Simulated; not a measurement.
# BeRu: a trial structure relaxed, part 2 of 3

Aim: relax BeRu from this start, random cell with space group P-62m (No. 189), and see where it ends.

DFT PBE, scalar-relativistic, plane waves, PAW.

**3. Relaxing cell and atoms**

Input file input.yaml:

```yaml
crystal:
  lattice:
    - [4.6115648643, 0.0, 0.0]
    - [-2.3057824322, 3.9937323237, 0.0]
    - [0.0, 0.0, 3.7570843054]
  atoms:
    - { symbol: Be, position: [0.3155157358, 0.0, 0.5] }
    - { symbol: Be, position: [0.0, 0.3155157358, 0.5] }
    - { symbol: Be, position: [0.6844842642, 0.6844842642, 0.5] }
    - { symbol: Ru, position: [0.660131393, 0.0, 0.0] }
    - { symbol: Ru, position: [0.339868607, 0.339868607, 0.0] }
    - { symbol: Ru, position: [0.0, 0.660131393, 0.0] }
basis:
  ecutwfc: 420
kpoints:
  mp_grid: { grid: [12, 12, 10] }
hamiltonian:
  xc: pbe
scf:
  occupations: { method: gaussian, width: 0.1 }
output:
  forces: true
  stress: true
  eigenvalues: true
relax:
  adjacent_minimum: "off"
  f_tol: 0.01
  max_steps: 80
  cell: { stress_tol: 0.05 }
```

The run is started by

```
> dft run input.yaml --threads 1 --pin off --max-ram 2560MiB --backend cpu --events-out ev --progress --plain --runs-dir out
```

Standard output:

```text
Warning: RAYON_NUM_THREADS=1 ignored (pool sized by the plan → 1); use --threads N
Engine: dft, x86_64-unknown-linux-gnu
Pseudopotentials: kind: paw
Pseudopotential: Be, paw, valence charge 2, recommended cutoff 420 eV (normal), Be.paw
Pseudopotential: Ru, paw, valence charge 16, recommended cutoff 420 eV (normal), Ru.paw
Functional definition: PBE
  parameter kappa = 0.804
  parameter beta = 0.06672455060314922
  exchange = pbe_x(kappa = kappa, mu = beta*pi^2/3)
  correlation = pbe_c(beta = beta)
Crystal: 6 atoms, lattice volume = 69.196 Å³
Basis set: ecut = 420 eV, 1363 PW (Γ), exchange–correlation on 64×64×54 points (8 copies of the dense FFT grid, shifted against one another)
Bands: 33, of which v1, the nominal top of the filled ones, is band 27 counted from 1 (26 counted from 0)
Symmetry: 12 space group operations
Space group: P-62m (ITA 189), of the structure as read, at distance tolerance 4.1e-5 Å
k-points: 114 of 1440 (time reversal used)
Non-local potential: Be, projectors of the file, l = 0: 2, l = 1: 2, l = 2: 1
Non-local potential: Ru, projectors of the file, l = 0: 3, l = 1: 2, l = 2: 2, l = 3: 1
PAW form: soft (Blöchl's): semilocal exchange-correlation on the pseudo side does not see the compensation charge
PAW one-centre angular grid: Be, 110 points (default); XC on 64 Gauss nodes
PAW one-centre angular grid: Ru, 590 points (default); XC on 64 Gauss nodes
Initial density: superposition of atomic densities (neutral atoms: chi_scale 0, normalization atom), corrected by the library's trained network
Initial wavefunctions: pseudopotential atomic-orbital guess
Functional: x = pbe(κ = 0.804, μ = 0.2195149727645171), c = pbe(β = 0.06672455060314922)
SCF iter   1: F=—  HF=-17914.520747 eV  |F-HF|=—  |Δ(HF+E_count)|=         —  Δρ=4.27e-3  dr2=3.33e-3  ethr=1.77e-3  ⟨swp⟩=5.7  Hψ=14698  notcnv=0
preconditioner: auto → Kerker (q_TF=auto, 2.618 Å⁻¹)  [metal: Δε(μ)=0.011 eV  Ē_g=5.193 eV  σ=0.100 eV  W_gap=0.06  n_scr=20 (ndim 8)  ℏωp=24.4 eV  f_vac=0.000  D(μ)=4.81/eV (n_scr^D=46)]
SCF iter   2: F=—  HF=-17914.521429 eV  |F-HF|=—  |Δ(HF+E_count)|=   6.82e-4  Δρ=2.37e-3  dr2=1.11e-3  ethr=6.16e-6  ⟨swp⟩=2.1  Hψ=5936  notcnv=0
SCF iter   3: F=—  HF=-17914.521761 eV  |F-HF|=—  |Δ(HF+E_count)|=   3.31e-4  Δρ=2.58e-4  dr2=3.91e-5  ethr=2.06e-6  ⟨swp⟩=2.5  Hψ=5456  notcnv=0
SCF iter   4: F=—  HF=-17914.521871 eV  |F-HF|=—  |Δ(HF+E_count)|=   1.10e-4  Δρ=7.60e-5  dr2=2.95e-6  ethr=7.24e-8  ⟨swp⟩=2.1  Hψ=6180  notcnv=0
SCF iter   5: F=—  HF=-17914.521871 eV  |F-HF|=—  |Δ(HF+E_count)|=   4.07e-8  Δρ=1.47e-5  dr2=1.36e-7  ethr=5.45e-9  ⟨swp⟩=2.4  Hψ=5023  notcnv=0
SCF iter   6: F=-17914.521871 eV  HF=-17914.521871 eV  |F-HF|=1.20e-10  |Δ(HF+E_count)|=   4.97e-9  Δρ=3.15e-6  dr2=5.17e-9  ethr=1.85e-10  ⟨swp⟩=6.2  Hψ=13023  notcnv=0
SCF 1 converged in 6 iterations: F = -17914.521871 eV  dr2 = 5.17e-9
relax step   1: F+E_penalty+E_count = -17914.52187091 eV  Δ(F+E_penalty+E_count) = +0.000e0 eV  max|allowed force component| = 1.416e-1 eV/Å  Δτ_max = 0.0000 Å  P = -0.599 GPa  Ω = 69.196 Å³  (6 SCF iters, dr2 threshold 1.00e-7 eV, accepted)
Crystal: 6 atoms, lattice volume = 69.111 Å³
Basis set: ecut = 420 eV, 1339 PW (Γ), exchange–correlation on 64×64×54 points (8 copies of the dense FFT grid, shifted against one another)
Initial density: handed on by an earlier stage of this run
Initial wavefunctions: those handed on with the density
iter 1 solved again at ethr=3.69e-5 eV; its pass at ethr=3.10e-3 eV (dr2=1.99e-2 eV) is discarded
SCF iter   1: F=—  HF=-17914.572407 eV  |F-HF|=—  |Δ(HF+E_count)|=         —  Δρ=5.72e-3  dr2=2.06e-2  ethr=3.69e-5  ⟨swp⟩=1.0  Hψ=17468  notcnv=0
preconditioner: auto → Kerker (q_TF=auto, 2.618 Å⁻¹)  [metal: Δε(μ)=0.001 eV  Ē_g=5.173 eV  σ=0.100 eV  W_gap=0.01  n_scr=20 (ndim 8)  ℏωp=24.5 eV  f_vac=0.000  D(μ)=5.09/eV (n_scr^D=58)]
SCF iter   2: F=—  HF=-17914.569549 eV  |F-HF|=—  |Δ(HF+E_count)|=   2.86e-3  Δρ=2.91e-3  dr2=5.56e-3  ethr=3.69e-5  ⟨swp⟩=1.0  Hψ=3762  notcnv=0
SCF iter   3: F=—  HF=-17914.568480 eV  |F-HF|=—  |Δ(HF+E_count)|=   1.07e-3  Δρ=4.39e-4  dr2=1.67e-4  ethr=1.03e-5  ⟨swp⟩=2.1  Hψ=4844  notcnv=0
SCF iter   4: F=—  HF=-17914.568542 eV  |F-HF|=—  |Δ(HF+E_count)|=   6.18e-5  Δρ=9.94e-5  dr2=9.18e-6  ethr=3.09e-7  ⟨swp⟩=2.1  Hψ=5549  notcnv=0
iter 5 did not close the SCF: its close was put off for the readings that it lacked (scf_convergence_deferred on its scf_iter line)
SCF iter   5: F=-17914.568540 eV  HF=-17914.568540 eV  |F-HF|=1.43e-7  |Δ(HF+E_count)|=   1.93e-6  Δρ=2.43e-5  dr2=3.57e-7  ethr=1.70e-8  ⟨swp⟩=2.0  Hψ=5757  notcnv=0
SCF iter   6: F=-17914.568540 eV  HF=-17914.568540 eV  |F-HF|=1.17e-8  |Δ(HF+E_count)|=   7.50e-8  Δρ=5.27e-6  dr2=2.52e-8  ethr=6.60e-10  ⟨swp⟩=2.5  Hψ=13726  notcnv=0
SCF 2 converged in 6 iterations: F = -17914.568540 eV  dr2 = 2.52e-8
relax step   2: F+E_penalty+E_count = -17914.56854005 eV  Δ(F+E_penalty+E_count) = -4.667e-2 eV  max|allowed force component| = 2.354e-2 eV/Å  Δτ_max = 0.0077 Å  P = -1.524 GPa  Ω = 69.111 Å³  energy of the carried Pulay correction = +2.870e-5 eV  (6 SCF iters, dr2 threshold 6.00e-7 eV, accepted)
Crystal: 6 atoms, lattice volume = 67.650 Å³
Basis set: ecut = 420 eV, 1327 PW (Γ), exchange–correlation on 64×64×54 points (8 copies of the dense FFT grid, shifted against one another)
iter 1 solved again at ethr=6.62e-5 eV; its pass at ethr=3.10e-3 eV (dr2=3.57e-2 eV) is discarded
SCF iter   1: F=—  HF=-17914.578922 eV  |F-HF|=—  |Δ(HF+E_count)|=         —  Δρ=5.83e-3  dr2=3.57e-2  ethr=6.62e-5  ⟨swp⟩=1.0  Hψ=19180  notcnv=0
preconditioner: auto → Kerker (q_TF=auto, 2.628 Å⁻¹)  [metal: Δε(μ)=0.012 eV  Ē_g=5.299 eV  σ=0.100 eV  W_gap=0.07  n_scr=20 (ndim 8)  ℏωp=24.7 eV  f_vac=0.000  D(μ)=4.94/eV (n_scr^D=58)]
SCF iter   2: F=—  HF=-17914.573265 eV  |F-HF|=—  |Δ(HF+E_count)|=   5.66e-3  Δρ=2.73e-3  dr2=8.05e-3  ethr=6.62e-5  ⟨swp⟩=1.0  Hψ=3762  notcnv=0
SCF iter   3: F=—  HF=-17914.571621 eV  |F-HF|=—  |Δ(HF+E_count)|=   1.64e-3  Δρ=5.10e-4  dr2=2.71e-4  ethr=1.49e-5  ⟨swp⟩=2.1  Hψ=5082  notcnv=0
SCF iter   4: F=—  HF=-17914.571627 eV  |F-HF|=—  |Δ(HF+E_count)|=   5.86e-6  Δρ=1.18e-4  dr2=7.09e-6  ethr=5.02e-7  ⟨swp⟩=2.0  Hψ=6193  notcnv=0
SCF iter   5: F=—  HF=-17914.571625 eV  |F-HF|=—  |Δ(HF+E_count)|=   1.48e-6  Δρ=3.25e-5  dr2=8.04e-7  ethr=1.31e-8  ⟨swp⟩=2.0  Hψ=5784  notcnv=0
SCF iter   6: F=-17914.571625 eV  HF=-17914.571625 eV  |F-HF|=7.50e-9  |Δ(HF+E_count)|=   1.40e-7  Δρ=7.82e-6  dr2=2.84e-8  ethr=1.11e-9  ⟨swp⟩=4.9  Hψ=13565  notcnv=0
SCF 3 converged in 6 iterations: F = -17914.571625 eV  dr2 = 2.84e-8
relax step   3: F+E_penalty+E_count = -17914.57162507 eV  Δ(F+E_penalty+E_count) = -3.085e-3 eV  max|allowed force component| = 7.426e-3 eV/Å  Δτ_max = 0.0076 Å  P = +2.543 GPa  Ω = 67.650 Å³  energy of the carried Pulay correction = +5.326e-4 eV  (6 SCF iters, dr2 threshold 6.00e-7 eV, accepted)
Crystal: 6 atoms, lattice volume = 68.385 Å³
iter 1 solved again at ethr=7.65e-6 eV; its pass at ethr=3.10e-3 eV (dr2=4.13e-3 eV) is discarded
SCF iter   1: F=—  HF=-17914.578411 eV  |F-HF|=—  |Δ(HF+E_count)|=         —  Δρ=1.86e-3  dr2=4.29e-3  ethr=7.65e-6  ⟨swp⟩=1.0  Hψ=16898  notcnv=0
preconditioner: auto → Kerker (q_TF=auto, 2.623 Å⁻¹)  [metal: Δε(μ)=0.014 eV  Ē_g=5.238 eV  σ=0.100 eV  W_gap=0.08  n_scr=20 (ndim 8)  ℏωp=24.6 eV  f_vac=0.000  D(μ)=5.18/eV (n_scr^D=58)]
SCF iter   2: F=—  HF=-17914.577723 eV  |F-HF|=—  |Δ(HF+E_count)|=   6.88e-4  Δρ=8.72e-4  dr2=9.75e-4  ethr=7.65e-6  ⟨swp⟩=1.0  Hψ=3762  notcnv=0
SCF iter   3: F=—  HF=-17914.577553 eV  |F-HF|=—  |Δ(HF+E_count)|=   1.70e-4  Δρ=1.64e-4  dr2=1.63e-5  ethr=1.81e-6  ⟨swp⟩=2.1  Hψ=5064  notcnv=0
SCF iter   4: F=—  HF=-17914.577642 eV  |F-HF|=—  |Δ(HF+E_count)|=   8.95e-5  Δρ=4.21e-5  dr2=1.63e-6  ethr=3.02e-8  ⟨swp⟩=2.0  Hψ=6676  notcnv=0
iter 5 did not close the SCF: its close was put off for the readings that it lacked (scf_convergence_deferred on its scf_iter line)
SCF iter   5: F=-17914.577642 eV  HF=-17914.577642 eV  |F-HF|=2.06e-8  |Δ(HF+E_count)|=   2.27e-7  Δρ=8.81e-6  dr2=4.61e-8  ethr=3.01e-9  ⟨swp⟩=2.2  Hψ=5081  notcnv=0
SCF iter   6: F=-17914.577642 eV  HF=-17914.577642 eV  |F-HF|=1.58e-9  |Δ(HF+E_count)|=   8.40e-9  Δρ=2.43e-6  dr2=3.49e-9  ethr=8.54e-11  ⟨swp⟩=2.0  Hψ=11046  notcnv=0
SCF 4 converged in 6 iterations: F = -17914.577642 eV  dr2 = 3.49e-9
relax step   4: F+E_penalty+E_count = -17914.57764206 eV  Δ(F+E_penalty+E_count) = -6.017e-3 eV  max|allowed force component| = 2.292e-3 eV/Å  Δτ_max = 0.0010 Å  P = +0.165 GPa  Ω = 68.385 Å³  energy of the carried Pulay correction = +2.779e-4 eV  (6 SCF iters, dr2 threshold 6.00e-7 eV, accepted)
Crystal: 6 atoms, lattice volume = 68.418 Å³
iter 1 solved again at ethr=1.16e-7 eV; its pass at ethr=3.10e-3 eV (dr2=6.28e-5 eV) is discarded
SCF iter   1: F=—  HF=-17914.577749 eV  |F-HF|=—  |Δ(HF+E_count)|=         —  Δρ=4.24e-4  dr2=5.80e-5  ethr=1.16e-7  ⟨swp⟩=2.7  Hψ=16956  notcnv=0
preconditioner: auto → Kerker (q_TF=auto, 2.623 Å⁻¹)  [metal: Δε(μ)=0.005 eV  Ē_g=5.233 eV  σ=0.100 eV  W_gap=0.03  n_scr=20 (ndim 8)  ℏωp=24.6 eV  f_vac=0.000  D(μ)=5.13/eV (n_scr^D=58)]
SCF iter   2: F=—  HF=-17914.577836 eV  |F-HF|=—  |Δ(HF+E_count)|=   8.68e-5  Δρ=2.25e-4  dr2=1.65e-5  ethr=1.07e-7  ⟨swp⟩=1.0  Hψ=3762  notcnv=0
SCF iter   3: F=—  HF=-17914.577833 eV  |F-HF|=—  |Δ(HF+E_count)|=   2.72e-6  Δρ=2.77e-5  dr2=8.16e-7  ethr=3.05e-8  ⟨swp⟩=1.3  Hψ=3988  notcnv=0
iter 4 did not close the SCF: its close was put off for the readings that it lacked (scf_convergence_deferred on its scf_iter line)
SCF iter   4: F=-17914.577833 eV  HF=-17914.577833 eV  |F-HF|=3.93e-8  |Δ(HF+E_count)|=   2.00e-7  Δρ=9.41e-6  dr2=6.60e-8  ethr=1.51e-9  ⟨swp⟩=2.0  Hψ=4375  notcnv=0
iter 5 did not close the SCF: its close was put off for the readings that it lacked (scf_convergence_deferred on its scf_iter line)
SCF iter   5: F=-17914.577833 eV  HF=-17914.577833 eV  |F-HF|=6.51e-10  |Δ(HF+E_count)|=   2.30e-8  Δρ=1.84e-6  dr2=1.53e-9  ethr=1.22e-10  ⟨swp⟩=2.0  Hψ=6672  notcnv=0
SCF iter   6: F=-17914.577833 eV  HF=-17914.577833 eV  |F-HF|=4.37e-11  |Δ(HF+E_count)|=  1.06e-10  Δρ=3.79e-7  dr2=1.21e-10  ethr=2.84e-12  ⟨swp⟩=1.0  Hψ=9804  notcnv=0
SCF 5 converged in 6 iterations: F = -17914.577833 eV  dr2 = 1.21e-10
relax step   5: F+E_penalty+E_count = -17914.57783310 eV  Δ(F+E_penalty+E_count) = -1.910e-4 eV  max|allowed force component| = 1.124e-3 eV/Å  Δτ_max = 0.0002 Å  P = -0.008 GPa  Ω = 68.418 Å³  energy of the carried Pulay correction = +2.666e-4 eV  (6 SCF iters, dr2 threshold 2.16e-7 eV, accepted)
Crystal: 6 atoms, lattice volume = 68.405 Å³
iter 1 solved again at ethr=1.12e-7 eV; its pass at ethr=3.10e-3 eV (dr2=6.05e-5 eV) is discarded
SCF iter   1: F=—  HF=-17914.577802 eV  |F-HF|=—  |Δ(HF+E_count)|=         —  Δρ=3.33e-4  dr2=6.60e-5  ethr=1.12e-7  ⟨swp⟩=2.1  Hψ=16141  notcnv=0
preconditioner: auto → Kerker (q_TF=auto, 2.623 Å⁻¹)  [metal: Δε(μ)=0.001 eV  Ē_g=5.232 eV  σ=0.100 eV  W_gap=0.01  n_scr=20 (ndim 8)  ℏωp=24.6 eV  f_vac=0.000  D(μ)=5.13/eV (n_scr^D=58)]
SCF iter   2: F=—  HF=-17914.577887 eV  |F-HF|=—  |Δ(HF+E_count)|=   8.45e-5  Δρ=1.68e-4  dr2=1.55e-5  ethr=1.12e-7  ⟨swp⟩=1.2  Hψ=4289  notcnv=0
SCF iter   3: F=—  HF=-17914.577876 eV  |F-HF|=—  |Δ(HF+E_count)|=   1.04e-5  Δρ=2.93e-5  dr2=1.04e-6  ethr=2.87e-8  ⟨swp⟩=1.8  Hψ=4969  notcnv=0
SCF iter   4: F=—  HF=-17914.577876 eV  |F-HF|=—  |Δ(HF+E_count)|=   2.77e-7  Δρ=8.48e-6  dr2=4.37e-8  ethr=1.93e-9  ⟨swp⟩=2.0  Hψ=5814  notcnv=0
iter 5 did not close the SCF: its close was put off for the readings that it lacked (scf_convergence_deferred on its scf_iter line)
SCF iter   5: F=-17914.577876 eV  HF=-17914.577876 eV  |F-HF|=1.09e-10  |Δ(HF+E_count)|=   1.35e-8  Δρ=1.17e-6  dr2=5.86e-10  ethr=8.10e-11  ⟨swp⟩=2.0  Hψ=6241  notcnv=0
SCF iter   6: F=-17914.577876 eV  HF=-17914.577876 eV  |F-HF|=3.64e-12  |Δ(HF+E_count)|=  1.46e-11  Δρ=2.37e-7  dr2=2.82e-11  ethr=1.09e-12  ⟨swp⟩=1.7  Hψ=10212  notcnv=0
SCF 6 converged in 6 iterations: F = -17914.577876 eV  dr2 = 2.82e-11
relax step   6: F+E_penalty+E_count = -17914.57787609 eV  Δ(F+E_penalty+E_count) = -4.299e-5 eV  max|allowed force component| = 2.273e-3 eV/Å  Δτ_max = 0.0003 Å  P = -0.013 GPa  Ω = 68.405 Å³  energy of the carried Pulay correction = +2.711e-4 eV  (6 SCF iters, dr2 threshold 2.65e-8 eV, accepted)
Basis set: ecut = 420 eV, 1327 PW (Γ), exchange–correlation on 64×64×50 points (8 copies of the dense FFT grid, shifted against one another)
Initial wavefunctions: pseudopotential atomic-orbital guess (no wavefunctions were taken with the density)
iter 1 solved again at ethr=1.02e-7 eV; its pass at ethr=3.10e-3 eV (dr2=5.49e-5 eV) is discarded
SCF iter   1: F=—  HF=-17914.577840 eV  |F-HF|=—  |Δ(HF+E_count)|=         —  Δρ=8.89e-5  dr2=7.91e-7  ethr=1.02e-7  ⟨swp⟩=3.0  Hψ=24434  notcnv=0
preconditioner: auto → Kerker (q_TF=auto, 2.623 Å⁻¹)  [metal: Δε(μ)=0.002 eV  Ē_g=5.232 eV  σ=0.100 eV  W_gap=0.01  n_scr=20 (ndim 8)  ℏωp=24.6 eV  f_vac=0.000  D(μ)=5.13/eV (n_scr^D=58)]
SCF iter   2: F=—  HF=-17914.577821 eV  |F-HF|=—  |Δ(HF+E_count)|=   1.92e-5  Δρ=4.11e-5  dr2=1.39e-7  ethr=1.47e-9  ⟨swp⟩=2.1  Hψ=5643  notcnv=0
SCF iter   3: F=—  HF=-17914.577821 eV  |F-HF|=—  |Δ(HF+E_count)|=   2.93e-7  Δρ=6.89e-6  dr2=6.23e-9  ethr=2.57e-10  ⟨swp⟩=2.8  Hψ=7128  notcnv=0
SCF iter   4: F=—  HF=-17914.577821 eV  |F-HF|=—  |Δ(HF+E_count)|=   1.13e-8  Δρ=9.90e-7  dr2=3.80e-10  ethr=1.15e-11  ⟨swp⟩=2.2  Hψ=5777  notcnv=0
iter 5 did not close the SCF: its close was put off for the readings that it lacked (scf_convergence_deferred on its scf_iter line)
SCF iter   5: F=-17914.577821 eV  HF=-17914.577821 eV  |F-HF|=2.18e-11  |Δ(HF+E_count)|=  4.73e-11  Δρ=2.23e-7  dr2=3.42e-11  ethr=1.00e-12  ⟨swp⟩=1.9  Hψ=5540  notcnv=0
SCF iter   6: F=-17914.577821 eV  HF=-17914.577821 eV  |F-HF|=0.00e0  |Δ(HF+E_count)|=    0.00e0  Δρ=3.36e-8  dr2=1.10e-12  ethr=1.00e-12  ⟨swp⟩=3.0  Hψ=12052  notcnv=0
SCF 7 converged in 6 iterations: F = -17914.577821 eV  dr2 = 1.10e-12
relax step   7: F+E_penalty+E_count = -17914.57782106 eV  Δ(F+E_penalty+E_count) = +5.503e-5 eV  max|allowed force component| = 2.316e-3 eV/Å  Δτ_max = 0.0000 Å  P = -0.015 GPa  Ω = 68.405 Å³  stress off target by 2.68e-2 GPa  SCF on the basis re-selected at this cell (its energy is not comparable with the rows above)  (6 SCF iters)
basis re-selected at this cell: Δ(F+E_penalty+E_count) = +5.503e-5 eV, ΔP = -0.001 GPa vs the last step (what re-selecting the basis moved, of the pressure what is left beyond the Pulay correction that the steps carried, after the strain that the cell walked since its last selection, with what the two solves' SCF thresholds leave and, on support functions, any second-order correction that the steps lacked; it is no measure of the basis error at this ecutwfc). The dense FFT grid was sized anew with the basis: this SCF ran on 32×32×25 points, the steps before it on 32×32×27, so part of this shift can come from that change (see relax.cell in the input reference). This SCF's stress stands 2.68e-2 GPa from its target on what of the cell is left free (relax.cell.stress_tol is 5.00e-2 GPa) and its largest allowed force component is 2.32e-3 eV/Å (relax.f_tol is 1.00e-2 eV/Å): within both
SCF converged after 6 iterations
Free energy (F): -17914.577821 eV
Harris-Foulkes:  -17914.577821 eV  (|F-HF|=0.00e0)
Internal energy: -17914.552166 eV  (E = F + TS)
E sigma→0 (E₀):  -17914.564993 eV
Entropy (-TS):   -0.025656 eV (-4.276 meV/atom)
Fermi energy:    15.958866 eV
--- Per-component energies (eV) ---
  E_band       = -418.285452
  E_kinetic    = 1603.774218
  E_local      = -5451.290721  (includes V_loc(G=0)·N_el)
  E_nonlocal   = 1044.556541
  E_hartree    = 1917.131476
  E_xc         = -630.164327
  E_vxc        = -779.033936  (∫ρ·V_xc dr)
  E_paw        = -10561.711344  (= ΣΔE_a)
  E_vpaw       = -670.553900  (= ΣTr[D̂ρ^β])
  E_aug_tail   = -0.000566  (compensation charges beyond the density's cutoff)
  E_ewald      = -5836.847442
  E_smearing   = -0.025656  (= −TS)
  E_closure    = -0.000000  (closes the sum)
  Σ components = -17914.577821   (vs F -17914.577821, Δ=0.00e0)
--- Forces (eV/Å), atoms counted from 1 ---
  atom   1  Be    -0.00231557    -0.00000000    -0.00000000
  atom   2  Be     0.00115779    -0.00200534     0.00000000
  atom   3  Be     0.00115779     0.00200534     0.00000000
  atom   4  Ru    -0.00151670    -0.00000000    -0.00000000
  atom   5  Ru     0.00075835     0.00131350     0.00000000
  atom   6  Ru     0.00075835    -0.00131350     0.00000000
  max |Σ_I F_I| component: 1.52e-16 eV/Å
--- Stress (GPa, compression-positive) ---
       -0.008675      -0.000000       0.000000
       -0.000000      -0.008675       0.000000
        0.000000       0.000000      -0.026782
  P = ⅓ Tr σ = -0.0147 GPa (-0.147 kbar)
--- Band table (eV; the first three rows and the last of 114) ---
  k-point 0: bands = ["-56.3816", "-56.2575", "-56.2575", "-26.5947", "-26.5604", "-26.5604", "-26.5098", "-26.2825", "-26.1502", "-26.1502", "-26.0220", "-26.0220", "7.6369", "11.6964", "12.7099", "12.7099", "12.8965", "12.8965", "12.9796", "12.9796", "12.9929", "13.2801", "13.7736", "13.9324", "14.1338", "14.1338", "16.6071", "16.6071", "17.1038", "18.0635", "18.3317", "20.4081", "20.4081"]
  k-point 1: bands = ["-56.3815", "-56.2574", "-56.2574", "-26.5944", "-26.5603", "-26.5603", "-26.5095", "-26.2851", "-26.1526", "-26.1526", "-26.0219", "-26.0219", "7.7641", "11.6721", "12.7978", "12.7978", "12.8414", "12.8821", "12.8821", "13.0255", "13.0255", "13.0464", "13.8680", "13.9451", "14.1449", "14.1449", "16.5711", "16.5711", "16.8255", "18.3626", "18.6454", "20.3026", "20.3026"]
  k-point 2: bands = ["-56.3812", "-56.2571", "-56.2571", "-26.5936", "-26.5601", "-26.5601", "-26.5088", "-26.2919", "-26.1589", "-26.1589", "-26.0215", "-26.0215", "8.1337", "11.5824", "12.5044", "12.6236", "12.6329", "12.6329", "13.0564", "13.0564", "13.3900", "13.3900", "13.9685", "13.9728", "14.1743", "14.1743", "16.1374", "16.4786", "16.4786", "19.1413", "19.4731", "19.8943", "19.8943"]
  k-point 113: bands = ["-56.3017", "-56.3017", "-56.2910", "-26.6107", "-26.6107", "-26.5667", "-26.2236", "-26.2236", "-26.2140", "-26.1627", "-26.1535", "-26.1535", "10.5690", "10.7978", "10.7978", "11.3702", "11.3702", "11.4884", "14.9591", "14.9688", "14.9688", "15.1798", "15.1798", "15.3024", "15.5726", "15.6037", "15.6037", "15.6755", "15.7525", "15.7525", "16.7866", "17.0415", "17.0415"]
--- Relaxed structure (6 steps of the walk, 6 accepted, 1 SCFs on fresh bases) ---
  F+E_penalty+E_count = -17914.57782106 eV   max|allowed force component| = 2.316e-3 eV/Å   (the final SCF, on the basis selected at the relaxed cell)
  cell:  # Å, volume = 68.4047 Å³
    - [4.679837853122919, 2.929488971054e-11, 2.1553376031741477e-18]
    - [-2.33991892658683, 4.05285846638183, -1.077668801598757e-18]
    - [1.755973366957408e-18, 1.1827934454925756e-33, 3.606563261525122]
  atoms:
    - { symbol: Be, position: [0.3185769587651232, 9.398022950193831e-20, 0.4999999999999999] }
    - { symbol: Be, position: [-5.569876172355077e-17, 0.31857695876512315, 0.4999999999999999] }
    - { symbol: Be, position: [0.6814230412348765, 0.6814230412348766, 0.4999999999999999] }
    - { symbol: Ru, position: [0.6616486552253873, -3.389666435235686e-20, -3.446013751839476e-20] }
    - { symbol: Ru, position: [0.3383513447746127, 0.33835134477461276, 1.7230068759010913e-20] }
    - { symbol: Ru, position: [-1.1102230246251565e-16, 0.6616486552253872, 1.7230068759384074e-20] }
```

Wall time 3.9 min (1 thread of Intel Xeon Platinum 8259CL at 2.50GHz (Skylake/Cascade Lake), shared host); peak memory 0.53 GiB.

Step by step:

| step | E - E(step 1) (eV/cell) | largest force component (eV/Å) | pressure (GPa) | volume (Å³) |
| --- | --- | --- | --- | --- |
| 1 | 0.0000 | 0.1416 | -0.60 | 69.20 |
| 2 | -0.0467 | 0.0235 | -1.52 | 69.11 |
| 3 | -0.0498 | 0.0074 | 2.54 | 67.65 |
| 4 | -0.0558 | 0.0023 | 0.16 | 68.38 |
| 5 | -0.0560 | 0.0011 | -0.01 | 68.42 |
| 6 | -0.0560 | 0.0023 | -0.01 | 68.40 |
| 7 | -0.0559 | 0.0023 | -0.01 | 68.40 |

Step 1 is the start. Step 7 repeats the geometry before it on a plane-wave basis chosen anew for that cell, so its energy need not be comparable with the rows above.

|  | before | after | change |
| --- | --- | --- | --- |
| a (Å) | 4.612 | 4.680 | +1.5 % |
| b (Å) | 4.612 | 4.680 | +1.5 % |
| c (Å) | 3.757 | 3.607 | -4.0 % |
| volume (Å³/atom) | 11.53 | 11.40 | -1.1 % |
| shortest distance (Å) | 2.413 | 2.371 | -1.7 % |
| space group (0.01 Å) | P-62m | P-62m | same |

Forces and stress were held to the start's 12 operations: a distortion of lower symmetry was not tested.

[end of part 2 of 3]
